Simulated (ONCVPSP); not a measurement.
# Iodine: generating and testing an ONCV potential

Aim: build the potential from the settings below, then test how well it stands in for the atom: other configurations, scattering, ghost states and the plane-wave cutoff that it needs.

Method: ONCVPSP 4.0.1.1 (patched build), PBE, scalar-relativistic.

## Step 1: The design

The settings as typed:

| Quantity | Value |
| --- | --- |
| element | iodine (I, Z = 53) |
| type | optimised norm-conserving Vanderbilt (ONCV) |
| frozen core | [Ar] 3d10 |
| valence charge | 25 |
| reference configuration | 4s2 4p6 4d10 5s2 5p5 |
| partial waves | 4s+5s: rc 1.25 bohr, ncon 4, nbas 7, qcut 9.5 1/bohr, 2 projectors; 4p+5p: rc 1.05 bohr, ncon 3, nbas 6, qcut 16.4 1/bohr, 2 projectors; 4d: rc 0.85 bohr, ncon 5, nbas 9, qcut 10.2 1/bohr, 1 projector |
| local potential | polynomial inside 0.60 bohr (lpopt 3, dvloc0 4 Ha) |
| core correction | not asked for |

The nodes and maxima of the atom's own shells, from an earlier all-electron run, set the scale for the radii.

All-electron outer shells of the reference configuration (PBE, scalar-relativistic, ld1.x):

| shell | level (eV) | outermost node (bohr) | outermost maximum (bohr) |
| --- | --- | --- | --- |
| 3p | -859.35 | 0.13 | 0.28 |
| 3d | -605.97 | – | 0.23 |
| 4s | -180.60 | 0.37 | 0.68 |
| 4p | -127.57 | 0.37 | 0.72 |
| 4d | -50.28 | 0.35 | 0.78 |
| 5s | -17.41 | 0.88 | 1.70 |
| 5p | -7.09 | 0.96 | 2.02 |

## Step 2: Generation

Contents of I.dat:

```
# ATOM AND REFERENCE CONFIGURATION
# atsym  z   nc   nv     iexc    psfile
  I 53.00    6    5        4      upf
#
#   n    l    f
    1    0    2.00
    2    0    2.00
    2    1    6.00
    3    0    2.00
    3    1    6.00
    3    2   10.00
    4    0    2.00
    4    1    6.00
    4    2   10.00
    5    0    2.00
    5    1    5.00
#
# PSEUDOPOTENTIAL AND OPTIMIZATION
# lmax
    2
#
#   l,   rc,      ep,       ncon, nbas, qcut
    0    1.25    0.00    4    7    9.50
    1    1.05    0.00    3    6   16.40
    2    0.85    0.00    5    9   10.20
#
# LOCAL POTENTIAL
# lloc, lpopt,  rc(5),   dvloc0
    4    3    0.60    4.00
#
# VANDERBILT-KLEINMAN-BYLANDER PROJECTORs
# l, nproj, debl
    0    2    1.20
    1    2    1.10
    2    1    2.90
#
# MODEL CORE CHARGE
# icmod, fcfact, rcfact
    0    0.00    0.00
#
# LOG DERIVATIVE ANALYSIS
# epsh1, epsh2, depsh
   -8.00    5.00    0.04
#
# OUTPUT GRID
# rlmax, drl
    6.00    0.01
#
# TEST CONFIGURATIONS
# ncnf
    4
# nvcnf
#   n    l    f
    5
    4    0    2.00
    4    1    6.00
    4    2   10.00
    5    0    2.00
    5    1    4.00
#
    5
    4    0    2.00
    4    1    6.00
    4    2   10.00
    5    0    2.00
    5    1    3.00
#
    5
    4    0    2.00
    4    1    6.00
    4    2   10.00
    5    0    2.00
    5    1    2.00
#
    5
    4    0    2.00
    4    1    6.00
    4    2   10.00
    5    0    2.00
    5    1    4.50
#
```

On the command line:

```bash
$ oncvpsp.x < I.dat > I.out
```

Output in I.out (without the consistency checks and plot data):

```text
ONCVPSP  (Optimized Norm-Conservinng Vanderbilt PSeudopotential)
scalar-relativistic version 4.0.1.1, modified

#   n    l    f        energy (Ha)
    1    0    2.00    -1.2121791E+03
    2    0    2.00    -1.8728461E+02
    2    1    6.00    -1.6808982E+02
    3    0    2.00    -3.7799889E+01
    3    1    6.00    -3.1580509E+01
    3    2   10.00    -2.2268858E+01
    4    0    2.00    -6.6367360E+00
    4    1    6.00    -4.6880850E+00
    4    2   10.00    -1.8477097E+00
    5    0    2.00    -6.3971309E-01
    5    1    5.00    -2.6040395E-01

Reference configufation results
  iterations    24
  all-electron total energy (Ha)   -7.11639687D+03

Begin loop to  construct optimized pseudo wave functions
and semi-local pseudopoentials for all angular momenta

Calculating optimized projector #   1

 for l=   0

    Fraction of norm inside rc  0.966297
    Optimizing pswf for qcut=   9.49 a_B^-1,  ecut=  45.08 Ha
    Residual kinetic energy error=  2.23D-05 Ha

    Energy error per electron        Cutoff
         Ha          eV             Ha
         0.01000     0.27211       28.35
         0.00100     0.02721       35.84
         0.00010     0.00272       41.43
         0.00001     0.00027       65.04

Calculating optimized projector #   2

 for l=   0

    Fraction of norm inside rc  0.111312
    Optimizing pswf for qcut=   9.49 a_B^-1,  ecut=  45.08 Ha
    Residual kinetic energy error=  6.92D-05 Ha

    Energy error per electron        Cutoff
         Ha          eV             Ha
         0.01000     0.27211       27.44
         0.00100     0.02721       36.79
         0.00010     0.00272       43.93
         0.00001     0.00027       93.50

Calculating optimized projector #   1

 for l=   1

    Fraction of norm inside rc  0.836029
    Optimizing pswf for qcut=  16.38 a_B^-1,  ecut= 134.21 Ha
    Residual kinetic energy error=  1.28D-07 Ha

    Energy error per electron        Cutoff
         Ha          eV             Ha
         0.01000     0.27211       59.27
         0.00100     0.02721       75.03
         0.00010     0.00272       87.30
         0.00001     0.00027       97.10

Calculating optimized projector #   2

 for l=   1

    Fraction of norm inside rc  0.040671
    Optimizing pswf for qcut=  16.38 a_B^-1,  ecut= 134.21 Ha
    Residual kinetic energy error=  1.11D-08 Ha

    Energy error per electron        Cutoff
         Ha          eV             Ha
         0.01000     0.27211       42.79
         0.00100     0.02721       66.38
         0.00010     0.00272       83.13
         0.00001     0.00027       96.87

Calculating optimized projector #   1

 for l=   2

    Fraction of norm inside rc  0.470363
    Optimizing pswf for qcut=  10.20 a_B^-1,  ecut=  52.00 Ha
    Residual kinetic energy error=  4.31D-03 Ha

    Energy error per electron        Cutoff
         Ha          eV             Ha
         0.01000     0.27211       46.77
         0.00100     0.02721       92.13
         0.00010     0.00272      363.87
         0.00001     0.00027      418.42

Construct Vanderbilt / Kleinmman-Bylander projectors

B matrix Hermiticity error, ll=   0
   1   2    1.5405E-03

  Orthonormal projector coefficients  3.0135E+01  4.6311E+00

B matrix Hermiticity error, ll=   1
   1   2    8.6486E-04

  Orthonormal projector coefficients  2.7148E+01  3.9779E+00

Pseudoatom total energy -297.204457

Diagnostic tests using Vanderbilt-Kleinman-Bylander pseudopotentials
  1 or more projectors used as specified by nproj input data

   l    rcore       rmatch      e in        delta e   norm test  slope test

   0   1.2528876   1.2909280  -6.6367360   0.0000075   1.0003223   1.0002925
   0   1.2528876   1.2909280  -0.6397131   0.0000177   1.0000854   1.0000705

   1   1.0533451   1.0853269  -4.6880850  -0.0000411   1.0002930   1.0003279
   1   1.0533451   1.0853269  -0.2604040   0.0000327   1.0001784   1.0001528

   2   0.8543609   0.8803011  -1.8477097   0.0000366   1.0000132   1.0000719

 Testing for bound ghosts
   n   l    E NL Schr. Eq   E Basis Diag.   E Cutoff

   1   0       -6.636728       -6.636698    121.67
   2   0       -0.639695       -0.600447    121.67

   2   1       -4.688126       -4.688035    140.16
   3   1       -0.260371        0.017199    140.16

   3   2       -1.847673       -1.837078    470.86

 Testing for highly-localized positive-energy ghosts
       l    <radius>/rc     E Basis Diag.   E Cutoff

       0        0.818698        3.931902    121.67  WARNING - GHOST(+)

Test configuration 0

   n   l     f        eae           eps        diff
   1   0  2.0000-1212.17912322
   2   0  2.0000 -187.28460533
   2   1  6.0000 -168.08982013
   3   0  2.0000  -37.79988861
   3   1  6.0000  -31.58050856
   3   2 10.0000  -22.26885795
   4   0  2.0000   -6.63673599   -6.63672846    7.53D-06
   4   1  6.0000   -4.68808496   -4.68812610   -4.11D-05
   4   2 10.0000   -1.84770970   -1.84767312    3.66D-05
   5   0  2.0000   -0.63971309   -0.63969535    1.77D-05
   5   1  5.0000   -0.26040395   -0.26037124    3.27D-05

    Total energies and differences
      AE_ref= -7.11639687D+03  AE_tst= -7.11639687D+03  dif=  0.00D+00
      PS_ref= -2.97204457D+02  PS_tst= -2.97204457D+02  dif=  1.14D-13
      PSP excitation error= -1.14D-13

Test configuration 1

   n   l     f        eae           eps        diff
   1   0  2.0000-1212.53510118
   2   0  2.0000 -187.63889398
   2   1  6.0000 -168.44431142
   3   0  2.0000  -38.15327342
   3   1  6.0000  -31.93391085
   3   2 10.0000  -22.62227744
   4   0  2.0000   -6.98832530   -6.98837054   -4.52D-05
   4   1  6.0000   -5.03946913   -5.03941647    5.27D-05
   4   2 10.0000   -2.19812760   -2.19802733    1.00D-04
   5   0  2.0000   -0.96468162   -0.96466427    1.74D-05
   5   1  4.0000   -0.56407253   -0.56402082    5.17D-05

    Total energies and differences
      AE_ref= -7.11639687D+03  AE_tst= -7.11598780D+03  dif=  4.09D-01
      PS_ref= -2.97204457D+02  PS_tst= -2.96795318D+02  dif=  4.09D-01
      PSP excitation error= -7.16D-05

Test configuration 2

   n   l     f        eae           eps        diff
   1   0  2.0000-1212.94163381
   2   0  2.0000 -188.04228087
   2   1  6.0000 -168.84806038
   3   0  2.0000  -38.55495309
   3   1  6.0000  -32.33562081
   3   2 10.0000  -23.02402976
   4   0  2.0000   -7.38650069   -7.38668093   -1.80D-04
   4   1  6.0000   -5.43720523   -5.43700292    2.02D-04
   4   2 10.0000   -2.59398567   -2.59377698    2.09D-04
   5   0  2.0000   -1.32312434   -1.32311711    7.23D-06
   5   1  3.0000   -0.89966770   -0.89958784    7.99D-05

    Total energies and differences
      AE_ref= -7.11639687D+03  AE_tst= -7.11525846D+03  dif=  1.14D+00
      PS_ref= -2.97204457D+02  PS_tst= -2.96065835D+02  dif=  1.14D+00
      PSP excitation error= -2.08D-04

Test configuration 3

   n   l     f        eae           eps        diff
   1   0  2.0000-1213.39139915
   2   0  2.0000 -188.48727061
   2   1  6.0000 -169.29358926
   3   0  2.0000  -38.99731861
   3   1  6.0000  -32.77803069
   3   2 10.0000  -23.46651357
   4   0  2.0000   -7.82340321   -7.82380704   -4.04D-04
   4   1  6.0000   -5.87338758   -5.87296675    4.21D-04
   4   2 10.0000   -3.02725608   -3.02688077    3.75D-04
   5   0  2.0000   -1.70752607   -1.70753907   -1.30D-05
   5   1  2.0000   -1.26029889   -1.26017533    1.24D-04

    Total energies and differences
      AE_ref= -7.11639687D+03  AE_tst= -7.11418064D+03  dif=  2.22D+00
      PS_ref= -2.97204457D+02  PS_tst= -2.94987823D+02  dif=  2.22D+00
      PSP excitation error= -4.06D-04

Test configuration 4

   n   l     f        eae           eps        diff
   1   0  2.0000-1212.35014114
   2   0  2.0000 -187.45494814
   2   1  6.0000 -168.26024555
   3   0  2.0000  -37.96987195
   3   1  6.0000  -31.75049913
   3   2 10.0000  -22.43885442
   4   0  2.0000   -6.80601731   -6.80602654   -9.23D-06
   4   1  6.0000   -4.85728990   -4.85729038   -4.82D-07
   4   2 10.0000   -2.01653683   -2.01647318    6.36D-05
   5   0  2.0000   -0.79735827   -0.79733949    1.88D-05
   5   1  4.5000   -0.40765832   -0.40761688    4.14D-05

    Total energies and differences
      AE_ref= -7.11639687D+03  AE_tst= -7.11623032D+03  dif=  1.67D-01
      PS_ref= -2.97204457D+02  PS_tst= -2.97037875D+02  dif=  1.67D-01
      PSP excitation error= -2.78D-05
```

Wall time 4.5 s (1 thread of Neoverse-N1, shared host).

All-electron and pseudo partial waves u(r) = r·R(r), from the program's wave files:

```
r (bohr)    4s AE   4s PS    4p AE   4p PS
   0.062   0.4474  0.1386   0.4812  0.0119
   0.125   0.1325  0.2816  -0.0534  0.0511
   0.188  -0.5897  0.4282  -0.6179  0.1247
   0.250  -0.7729  0.5749  -0.7080  0.2371
   0.312  -0.4795  0.7209  -0.4326  0.3896
   0.375   0.0292  0.8631   0.0083  0.5766
   0.438   0.5393  0.9919   0.4541  0.7777
   0.500   0.9368  1.0977   0.8156  0.9663
   0.562   1.2007  1.1761   1.0732  1.1233
   0.625   1.3391  1.2223   1.2293  1.2334
   0.688   1.3724  1.2322   1.2950  1.2862
   0.750   1.3319  1.2073   1.2923  1.2844
   0.812   1.2445  1.1517   1.2426  1.2386
   0.875   1.1287  1.0696   1.1611  1.1598
   0.938   1.0015  0.9692   1.0619  1.0616
   1.000   0.8755  0.8608   0.9571  0.9568
   1.062   0.7555  0.7503   0.8517  0.8515
   1.125   0.6433  0.6420   0.7486  0.7484
   1.188   0.5430  0.5427   0.6525  0.6523
   1.250   0.4562  0.4560   0.5660  0.5658
   1.312   0.3810  0.3809   0.4881  0.4880
   1.375   0.3157  0.3156   0.4180  0.4179
   1.438   0.2604  0.2604   0.3565  0.3564
   1.500   0.2147  0.2146   0.3037  0.3036
   1.562   0.1765  0.1764   0.2581  0.2580
   1.625   0.1442  0.1442   0.2181  0.2180
```

## Step 3: Transferability, from the output's test configurations

The tests as a table, with energies relative to 4s2 4p6 4d10 5s2 5p5.

| valence configuration | charge | ΔE all-electron (eV) | error AE − PS (meV) |
| --- | --- | --- | --- |
| 4s2 4p6 4d10 5s2 5p4 | +1 | 11.131 | -1.9 |
| 4s2 4p6 4d10 5s2 5p3 | +2 | 30.978 | -5.7 |
| 4s2 4p6 4d10 5s2 5p2 | +3 | 60.307 | -11 |
| 4s2 4p6 4d10 5s2 5p4.5 | +0.5 | 4.532 | -0.8 |

## Step 4: Scattering by logarithmic derivatives

Taken from the files of the generation run. The phase is arctan(r·R′/R) of the radial function R, unwrapped, with energies in Ha. A pole is an energy at which the radial function vanishes at the test radius. The pseudo phase is shifted by a multiple of π to meet the all-electron one at the reference energy. Levels narrower than the energy grid can be missing from the poles. The last column is the largest difference on the grid between −0.5 and +0.5 Ha.

```tsv
channel	radius (bohr)	reference (Ha)	poles AE	poles PS	window around the reference with phases within 0.05 rad (Ha)	largest difference near zero (rad)
s	1.27	-0.64	-6.04	-6.04, 3.75	below 3.4	0.001
p	1.07	-0.26	-2.19	-2.19	the whole range	0.000
d	0.86	-1.85	none	none	the whole range	0.003
```

Phases (rad) along the scan:

```
E (Ha)    d AE    d PS    p AE    p PS
 -7.96   0.893   0.877   0.723   0.723
 -7.24   0.794   0.776   0.354   0.354
 -6.52   0.660   0.641  -0.258  -0.258
 -5.80   0.477   0.458  -0.827  -0.827
 -5.08   0.233   0.215  -1.151  -1.151
 -4.36  -0.069  -0.082  -1.329  -1.329
 -3.64  -0.385  -0.392  -1.438  -1.438
 -2.92  -0.662  -0.665  -1.513  -1.513
 -2.20  -0.877  -0.877  -1.570  -1.570
 -1.48  -1.035  -1.035  -1.617  -1.617
 -0.76  -1.152  -1.152  -1.658  -1.658
 -0.04  -1.240  -1.242  -1.697  -1.697
  0.68  -1.308  -1.312  -1.735  -1.735
  1.40  -1.363  -1.368  -1.777  -1.777
  2.12  -1.408  -1.415  -1.823  -1.823
  2.84  -1.446  -1.455  -1.879  -1.879
  3.56  -1.479  -1.490  -1.949  -1.950
  4.28  -1.507  -1.522  -2.044  -2.045
  5.00  -1.533  -1.550  -2.182  -2.184
```

## Step 5: Convergence and ghost test

Read off the output, the cutoffs (Ha) at which the residual kinetic energy of the hardest occupied pseudo-wave falls to 1 and 0.1 mHa per electron: 92 Ha and 364 Ha.

The program's own ghost test: no bound ghost flagged; GHOST(+) flagged for s at 107.0 eV.

Cutoff (Ha) at which the first wave of each channel reaches a given error (Ha per electron):

```
  error     s     p      d
1.0e-02  28.3  59.3   46.8
3.2e-03  32.4  67.9   54.1
1.0e-03  35.8  75.0   92.1
3.2e-04  38.6  81.8  296.6
1.0e-04  41.4  87.3  363.9
3.2e-05  44.2  92.7  395.2
1.0e-05  65.0  97.1  418.4
```

## Step 6: What came out

```
                                                quantity                              value
  cutoffs for 1 and 0.1 mHa per electron, occupied waves                   92 Ha and 364 Ha
                                            bound ghosts                         none found
                                          GHOST(+) flags                        s at 107 eV
                            largest test error (AE − PS)  -11 meV, for 4s2 4p6 4d10 5s2 5p2
largest phase difference near zero energy, channels read                          0.003 rad
```

What this shows: By total energies transferability is good: the largest error is 11 meV on 60.3 eV, for 4s2 4p6 4d10 5s2 5p2. The potential is very hard: the looser tolerance needs 92 Ha. The tighter tolerance needs 364 Ha, and converged work needs a cutoff nearer that. At the looser tolerance the 4d wave is the slowest; 4p needs 75 Ha. The program's ghost test flags no bound state. Near zero energy the phases of the channels with partial waves agree within 0.003 rad. The program also flags highly localised states, GHOST(+) (s). These are tests on the free atom; a crystal test is still owed.
